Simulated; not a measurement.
**Ti5Al6Ni: further runs on a relaxed guess**

The task, for Ti5Al6Ni: repeat the electronic structure at other levels of theory.

Program: an electronic-structure code. Level of theory: DFT PBE, scalar-relativistic, plane waves, PAW, unless a step names another level. These are calculated values, not measurements.

1 further run of the same task is left out (set aside as unsound or not needed).

### 1 The starting structure

Symmetry: P4/mmm, No. 123, tetragonal system. The conventional cell has a = 2.830 Å, b = 2.830 Å, c = 23.273 Å, α = 90.00°, β = 90.00°, γ = 90.00°. Ti (site symmetry 4mm) has 4 Ti at 2.83 Å and 8 Al at 2.85 to 2.86 Å as nearest neighbours. Around Ti (site symmetry 4/mmm) lie 4 Ti at 2.83 Å and 8 Al at 2.86 Å. Ti (site symmetry 4mm) is surrounded by 4 Ti at 2.83 Å and 8 Al at 2.83 to 2.85 Å. Around Al (site symmetry 4mm) lie 4 Al at 2.83 Å and 8 Ti at 2.85 to 2.86 Å. Al (site symmetry 4mm) has 4 Ni at 2.49 Å and 4 Al at 2.83 Å and 4 Ti at 2.83 Å as nearest neighbours. Around Ni (site symmetry 4/mmm) lie 8 Al at 2.49 Å and 4 Ni at 2.83 Å.

Structure file:

```cif
data_structure
_symmetry_space_group_name_H-M 'P4/mmm'
_symmetry_Int_Tables_number 123
_cell_length_a 2.8304
_cell_length_b 2.8304
_cell_length_c 23.2728
_cell_angle_alpha 90.000
_cell_angle_beta 90.000
_cell_angle_gamma 90.000
_cell_volume 186.44
loop_
_atom_site_label
_atom_site_type_symbol
_atom_site_symmetry_multiplicity
_atom_site_Wyckoff_symbol
_atom_site_fract_x
_atom_site_fract_y
_atom_site_fract_z
_atom_site_occupancy
Ti1 Ti 2 h 0.50000 0.50000 0.82497 1
Ti2 Ti 1 c 0.50000 0.50000 0.00000 1
Ti3 Ti 2 h 0.50000 0.50000 0.34986 1
Al1 Al 2 g 0.00000 0.00000 0.73747 1
Al2 Al 2 g 0.00000 0.00000 0.91244 1
Al3 Al 2 g 0.00000 0.00000 0.43600 1
Ni1 Ni 1 d 0.50000 0.50000 0.50000 1
```

The cell was relaxed beforehand at this level, from a generated guess; it is a trial structure. At a tolerance of 0.05 Å it has space group P4/mmm (No. 123); it has 15.54 Å³/atom, an uncorrected energy of -0.45 eV/atom over the elements and, on its mesh, gap none (metal).

### 2 The same geometry with LDA

The input, input.yaml:

```yaml
crystal:
  lattice:
    - [2.8303928782, 0.0, 0.0]
    - [0.0, 2.8303928782, 0.0]
    - [0.0, 0.0, 23.2728018781]
  atoms:
    - { symbol: Ti, position: [0.5, 0.5, 0.8249703963] }
    - { symbol: Ti, position: [0.5, 0.5, 0.0] }
    - { symbol: Ti, position: [0.5, 0.5, 0.1750296037] }
    - { symbol: Ti, position: [0.5, 0.5, 0.3498634988] }
    - { symbol: Ti, position: [0.5, 0.5, 0.6501365012] }
    - { symbol: Al, position: [0.0, 0.0, 0.7374657265] }
    - { symbol: Al, position: [0.0, 0.0, 0.9124443781] }
    - { symbol: Al, position: [0.0, 0.0, 0.0875556219] }
    - { symbol: Al, position: [0.0, 0.0, 0.2625342735] }
    - { symbol: Al, position: [0.0, 0.0, 0.4359999216] }
    - { symbol: Al, position: [0.0, 0.0, 0.5640000784] }
    - { symbol: Ni, position: [0.5, 0.5, 0.5] }
basis:
  ecutwfc: 420
kpoints:
  mp_grid: { grid: [14, 14, 2] }
  band_path:
    path:
      - [[0.0, 0.0, 0.0], [0.0, 0.5, 0.0], [0.5, 0.5, 0.0], [0.0, 0.0, 0.0], [0.0, 0.0, 0.5], [0.0, 0.5, 0.5], [0.5, 0.5, 0.5], [0.0, 0.0, 0.5]]
      - [[0.0, 0.5, 0.0], [0.0, 0.5, 0.5]]
      - [[0.5, 0.5, 0.0], [0.5, 0.5, 0.5]]
    npoints: 10
hamiltonian:
  xc: lda
scf:
  occupations: { method: gaussian, width: 0.1 }
  n_extra_bands: 30
output:
  forces: true
  stress: true
  eigenvalues: true
  populations: true
  dos: { projected: true, de: 0.02, nscf_kmesh: { grid: [17, 17, 3] } }
  bader: false
```

The run is started by

```bash
> dft run input.yaml --threads 1 --pin off --max-ram 2560MiB --backend cpu --events-out ev --progress --plain --runs-dir out
```

Log:

```text
Warning: RAYON_NUM_THREADS=1 ignored (pool sized by the plan → 1); use --threads N
scf.n_extra_bands = 30 over 48 filled bands (N_el = 96.0): the run solves 78 bands
Engine: dft, x86_64-unknown-linux-gnu
Pseudopotentials: kind: paw
Pseudopotential: Ti, paw, valence charge 12, recommended cutoff 420 eV (normal), Ti.paw
Pseudopotential: Al, paw, valence charge 3, recommended cutoff 420 eV (normal), Al.paw
Pseudopotential: Ni, paw, valence charge 18, recommended cutoff 420 eV (normal), Ni.paw
Functional definition: SPW92
  exchange = slater_x
  correlation = pw_c
Crystal: 12 atoms, lattice volume = 186.441 Å³
Basis set: ecut = 420 eV, 3697 PW (Γ)
Bands: 78, of which v1, the nominal top of the filled ones, is band 48 counted from 1 (47 counted from 0)
Symmetry: 16 space group operations
Space group: P4/mmm (ITA 123), of the structure as read, at distance tolerance 5.7e-5 Å
k-points: 72 of 392
Non-local potential: Ti, projectors of the file, l = 0: 3, l = 1: 2, l = 2: 3, l = 3: 1
Non-local potential: Al, projectors of the file, l = 0: 2, l = 1: 2, l = 2: 1
Non-local potential: Ni, projectors of the file, l = 0: 3, l = 1: 2, l = 2: 3, l = 3: 1
PAW form: soft (Blöchl's): semilocal exchange-correlation on the pseudo side does not see the compensation charge
PAW frozen core: Ti, regenerated for the run's functional, and the local potential with it (the file was generated under x = pbe(κ = 0.804, μ = 0.2195149727645171), c = pbe(β = 0.06672455060314922))
PAW frozen core: Al, regenerated for the run's functional, and the local potential with it (the file was generated under x = pbe(κ = 0.804, μ = 0.2195149727645171), c = pbe(β = 0.06672455060314922))
PAW frozen core: Ni, regenerated for the run's functional, and the local potential with it (the file was generated under x = pbe(κ = 0.804, μ = 0.2195149727645171), c = pbe(β = 0.06672455060314922))
PAW one-centre angular grid: Ti, 590 points (default); XC on 64 Gauss nodes
PAW one-centre angular grid: Al, 110 points (default); XC on 64 Gauss nodes
PAW one-centre angular grid: Ni, 590 points (default); XC on 64 Gauss nodes
Initial density: superposition of atomic densities (neutral atoms: chi_scale 0, normalization atom), corrected by the library's trained network
Initial wavefunctions: pseudopotential atomic-orbital guess
Functional: x = slater, c = lda
SCF iter   1: F=—  HF=-21107.664740 eV  |F-HF|=—  |Δ(HF+E_count)|=         —  Δρ=1.26e-2  dr2=1.28e0  ethr=1.77e-3  ⟨swp⟩=6.3  Hψ=23881  notcnv=0  defer=250
preconditioner: auto → Kerker (q_TF=auto, 2.443 Å⁻¹)  [metal: Δε(μ)=0.005 eV  Ē_g=6.074 eV  σ=0.100 eV  W_gap=0.03  n_scr=46 (ndim 8)  ℏωp=18.8 eV  f_vac=0.000  D(μ)=9.70/eV (n_scr^D=82)]
SCF iter   2: F=—  HF=-21107.641081 eV  |F-HF|=—  |Δ(HF+E_count)|=   2.37e-2  Δρ=5.72e-3  dr2=4.37e-1  ethr=1.33e-3  ⟨swp⟩=1.2  Hψ=6493  notcnv=0  defer=328
SCF iter   3: F=—  HF=-21107.628735 eV  |F-HF|=—  |Δ(HF+E_count)|=   1.23e-2  Δρ=2.04e-3  dr2=5.02e-2  ethr=4.55e-4  ⟨swp⟩=1.1  Hψ=4109  notcnv=0  defer=383
SCF iter   4: F=—  HF=-21107.627622 eV  |F-HF|=—  |Δ(HF+E_count)|=   1.11e-3  Δρ=3.43e-4  dr2=2.80e-3  ethr=5.22e-5  ⟨swp⟩=1.1  Hψ=4108  notcnv=0  defer=383
SCF iter   5: F=—  HF=-21107.627505 eV  |F-HF|=—  |Δ(HF+E_count)|=   1.17e-4  Δρ=2.59e-4  dr2=2.02e-4  ethr=2.92e-6  ⟨swp⟩=1.8  Hψ=4562  notcnv=0  defer=383
SCF iter   6: F=—  HF=-21107.627496 eV  |F-HF|=—  |Δ(HF+E_count)|=   9.31e-6  Δρ=3.50e-5  dr2=2.87e-5  ethr=2.10e-7  ⟨swp⟩=2.0  Hψ=4807  notcnv=0  defer=383
SCF iter   7: F=—  HF=-21107.627484 eV  |F-HF|=—  |Δ(HF+E_count)|=   1.15e-5  Δρ=9.65e-6  dr2=2.35e-7  ethr=2.99e-8  ⟨swp⟩=1.1  Hψ=4974  notcnv=0  defer=470
SCF iter   8: F=-21107.627484 eV  HF=-21107.627484 eV  |F-HF|=7.36e-9  |Δ(HF+E_count)|=   3.70e-9  Δρ=2.60e-6  dr2=1.41e-8  ethr=1.04e-10  ⟨swp⟩=11.6  Hψ=29436  notcnv=0
SCF 1 converged in 8 iterations: F = -21107.627484 eV  dr2 = 1.41e-8
NSCF: frozen V_eff on 93 k-points
NSCF: frozen V_eff on 90 k-points
SCF converged after 8 iterations
Free energy (F): -21107.627484 eV
Harris-Foulkes:  -21107.627484 eV  (|F-HF|=7.36e-9)
Internal energy: -21107.579241 eV  (E = F + TS)
E sigma→0 (E₀):  -21107.603363 eV
Entropy (-TS):   -0.048243 eV (-4.020 meV/atom)
Fermi energy:    11.083336 eV
--- Per-component energies (eV) ---
  E_band       = -1195.980013
  E_kinetic    = 1792.506492
  E_local      = -13474.103064  (includes V_loc(G=0)·N_el)
  E_nonlocal   = 769.664528
  E_hartree    = 6015.211779
  E_xc         = -807.108033
  E_vxc        = -897.614341  (∫ρ·V_xc dr)
  E_paw        = -9223.515177  (= ΣΔE_a)
  E_vpaw       = -1416.854196  (= ΣTr[D̂ρ^β])
  E_aug_tail   = 0.000941  (compensation charges beyond the density's cutoff)
  E_ewald      = -6182.634879
  E_core_change = 2.398171  (= ΣΔE_core)
  E_smearing   = -0.048243  (= −TS)
  E_closure    = 0.000000  (closes the sum)
  Σ components = -21107.627484   (vs F -21107.627484, Δ=0.00e0)
--- Forces (eV/Å), atoms counted from 1 ---
  atom   1  Ti     0.00000000     0.00000000    -0.00130694
  atom   2  Ti     0.00000000     0.00000000     0.00000000
  atom   3  Ti     0.00000000     0.00000000     0.00130694
  atom   4  Ti     0.00000000     0.00000000    -0.00096830
  atom   5  Ti     0.00000000     0.00000000     0.00096830
  atom   6  Al     0.00000000     0.00000000    -0.00422462
  atom   7  Al     0.00000000     0.00000000     0.00023738
  atom   8  Al     0.00000000     0.00000000    -0.00023738
  atom   9  Al     0.00000000     0.00000000     0.00422462
  atom  10  Al     0.00000000     0.00000000     0.17522119
  atom  11  Al     0.00000000     0.00000000    -0.17522119
  atom  12  Ni     0.00000000     0.00000000     0.00000000
  max |Σ_I F_I| component: 8.30e-28 eV/Å
--- Stress (GPa, compression-positive) ---
       -7.229687       0.000000       0.000000
        0.000000      -7.229687       0.000000
        0.000000       0.000000      -7.013465
  P = ⅓ Tr σ = -7.1576 GPa (-71.576 kbar)
--- Band table (eV; the first three rows and the last of 72) ---
  k-point 0: bands = ["-91.4048", "-52.2813", "-52.2156", "-52.2156", "-44.9735", "-44.9699", "-44.9699", "-44.9550", "-44.9550", "-21.6885", "-21.6832", "-21.6785", "-21.6732", "-21.6719", "-21.2421", "-21.2421", "-21.2384", "-21.2384", "-21.2384", "-21.2384", "-21.2215", "-21.2215", "-21.2215", "-21.2215", "0.9282", "2.2004", "2.3323", "2.8823", "3.0322", "3.6065", "5.5946", "6.5383", "6.8482", "7.9804", "8.0636", "8.4444", "8.9561", "9.1948", "9.1948", "9.6839", "10.2461", "10.2726", "10.3171", "10.3568", "10.3907", "10.5651", "10.9208", "11.3210", "11.4514", "11.6286", "12.5388", "12.8419", "12.8419", "12.8899", "12.8899", "12.9876", "12.9876", "13.0684", "13.0684", "13.1492", "13.1492", "14.2669", "14.2722", "14.2762", "14.2840", "14.2842", "17.3461", "18.2013", "18.2013", "18.2626", "18.5438", "19.0063", "19.1496", "19.3501", "19.4821", "19.4821", "19.6283", "19.6990"]
  k-point 1: bands = ["-91.4048", "-52.2813", "-52.2156", "-52.2156", "-44.9735", "-44.9699", "-44.9699", "-44.9550", "-44.9550", "-21.6885", "-21.6832", "-21.6785", "-21.6732", "-21.6719", "-21.2421", "-21.2421", "-21.2384", "-21.2384", "-21.2384", "-21.2384", "-21.2215", "-21.2215", "-21.2215", "-21.2215", "0.9283", "2.1582", "2.4729", "2.6354", "3.3320", "3.4399", "5.7408", "6.1712", "7.3058", "7.6604", "8.0636", "8.5017", "9.0196", "9.1948", "9.1948", "9.6839", "10.2451", "10.2756", "10.3132", "10.3597", "10.3897", "10.4874", "11.0458", "11.2067", "11.5146", "11.6102", "12.5386", "12.8382", "12.8382", "12.9007", "12.9007", "12.9734", "12.9734", "13.0791", "13.0791", "13.1456", "13.1456", "14.2669", "14.2722", "14.2762", "14.2840", "14.2842", "17.4789", "17.8318", "18.2021", "18.2021", "19.0164", "19.1258", "19.2497", "19.3252", "19.3715", "19.4110", "19.4110", "19.6237"]
  k-point 2: bands = ["-91.4047", "-52.2811", "-52.2170", "-52.2155", "-44.9706", "-44.9670", "-44.9670", "-44.9521", "-44.9521", "-21.6854", "-21.6801", "-21.6756", "-21.6703", "-21.6690", "-21.2664", "-21.2627", "-21.2627", "-21.2459", "-21.2459", "-21.2400", "-21.2363", "-21.2363", "-21.2194", "-21.2194", "1.0248", "2.2991", "2.4294", "2.9713", "3.1187", "3.6782", "5.6981", "6.6262", "6.9390", "8.0408", "8.0763", "8.5093", "9.0215", "9.1627", "9.2018", "9.6458", "10.2853", "10.3153", "10.3620", "10.4075", "10.4438", "10.5367", "10.8351", "11.2918", "11.4175", "11.6547", "12.3634", "12.7094", "12.7633", "12.8641", "12.9117", "13.0074", "13.0816", "13.0872", "13.0947", "13.1665", "13.3069", "14.1693", "14.1762", "14.1821", "14.1894", "14.1901", "17.0330", "17.3385", "18.1056", "18.2011", "18.3241", "18.3320", "18.4603", "18.5349", "18.6008", "18.6570", "19.6063", "19.8197"]
  k-point 71: bands = ["-91.4010", "-52.2763", "-52.2417", "-52.2417", "-44.8573", "-44.8537", "-44.8537", "-44.8386", "-44.8386", "-21.6518", "-21.6518", "-21.6483", "-21.6483", "-21.6483", "-21.6483", "-21.6324", "-21.6324", "-21.6324", "-21.6324", "-21.5706", "-21.5664", "-21.5636", "-21.5588", "-21.5585", "6.4044", "7.6008", "7.6008", "7.9004", "8.0239", "8.1443", "8.3677", "8.4948", "8.7348", "8.7348", "8.7454", "8.9957", "8.9957", "9.1218", "9.1218", "9.7362", "9.7362", "9.9707", "9.9707", "10.1759", "10.7261", "11.0456", "11.0456", "11.0638", "11.1568", "11.1568", "11.3115", "12.0100", "12.5081", "12.5081", "12.5194", "12.7492", "12.7492", "12.8264", "13.1417", "13.4745", "13.6574", "14.2724", "14.2724", "14.2981", "14.4097", "14.5487", "14.5487", "14.7111", "14.8783", "15.2617", "15.2654", "15.2656", "15.2815", "15.2815", "15.7398", "16.1000", "16.6167", "16.6532"]
--- Löwdin populations: 12 sites ---
  site symbol       q [e]
     0     Ti     11.5064
     1     Ti     11.5026
     2     Ti     11.5064
     3     Ti     11.5264
     4     Ti     11.5264
     5     Al      3.4059
     6     Al      3.4147
     7     Al      3.4147
     8     Al      3.4059
     9     Al      3.3470
    10     Al      3.3470
    11     Ni     17.5175
  spilling = 0.006033 (of n_electrons = 96.000000)
```

It took 85 s on 1 thread of Intel Xeon 6975P-C (Granite Rapids), shared host; peak memory 1.2 GiB.

Site by site:

```csv
atom,Löwdin electrons
Ti1,11.51
Ti2,11.50
Ti3,11.51
Ti4,11.53
Ti5,11.53
Al6,3.41
Al7,3.41
Al8,3.41
Al9,3.41
Al10,3.35
Al11,3.35
Ni12,17.52
```

The Löwdin counts miss 0.58 of the 96 electrons, which the atomic orbitals do not span, so they are no charges.

From bands.tsv, the levels nearest the Fermi level at the path's corners, in eV from the Fermi level:

```
point  band 45  band 46  band 47  band 48  band 49  band 50  band 51  band 52
    Γ    -0.69    -0.52    -0.16     0.24     0.37     0.55     1.46     1.76
    X    -1.22    -1.14    -0.74    -0.68    -0.42    -0.34    -0.30     1.32
    M    -0.46    -0.46    -0.32    -0.15     0.42     0.63     0.63     0.76
    Γ    -0.69    -0.52    -0.16     0.24     0.37     0.55     1.46     1.76
    Z    -0.69    -0.60    -0.04     0.12     0.43     0.53     1.46     1.75
    R    -1.15    -1.05    -1.01    -0.53    -0.46    -0.34    -0.29     1.44
    A    -0.36    -0.04    -0.04    -0.02     0.07     0.07     0.23     0.93
    Z    -0.69    -0.60    -0.04     0.12     0.43     0.53     1.46     1.75
    X    -1.22    -1.14    -0.74    -0.68    -0.42    -0.34    -0.30     1.32
    R    -1.15    -1.05    -1.01    -0.53    -0.46    -0.34    -0.29     1.44
    M    -0.46    -0.46    -0.32    -0.15     0.42     0.63     0.63     0.76
    A    -0.36    -0.04    -0.04    -0.02     0.07     0.07     0.23     0.93
```

Counts of states by energy window (eV from the Fermi level), total and by projection:

```
from  to  total  Ti 3d  Al 3s  Al 3p  Ni 3d
  -8  -7   2.02   0.06   0.88   0.56   0.01
  -7  -6   2.49   0.17   0.98   0.89   0.06
  -6  -5   2.99   0.37   1.04   1.03   0.22
  -5  -4   3.24   0.52   0.90   1.10   0.35
  -4  -3   5.33   0.85   0.56   1.94   1.41
  -3  -2   9.20   2.12   0.34   2.84   3.21
  -2  -1  11.03   4.05   0.27   3.30   2.87
  -1   0  10.33   7.08   0.14   1.70   0.90
   0   1   7.74   5.85   0.06   0.91   0.25
   1   2  14.44  11.83   0.20   1.23   0.15
   2   3   9.50   7.19   0.36   1.06   0.10
   3   4   7.38   3.60   1.22   1.63   0.16
```

The solved bands begin to run out at 4.9 eV, so nothing above is shown.

Below -8 eV lie 49 or so more states.

### 3 Comparison of the levels of theory

```csv
level,gap (eV),pressure (GPa),CPU time,against the first
PBE,0.00,0.0,78 s,× 1
LDA,0.00,-7.2,85 s,× 1.1
```

All at the geometry relaxed with the first.

### 4 Results

| quantity | value |
| --- | --- |
| gap (LDA) | none (metal) |
| states at the Fermi level (LDA) | 9.98 per eV per cell |

All levels find a metal. At this fixed cell LDA gives -7.2 GPa, so it would relax to a smaller volume. The final runs have no spin polarisation, so no magnetic state was tried and one may lie lower.
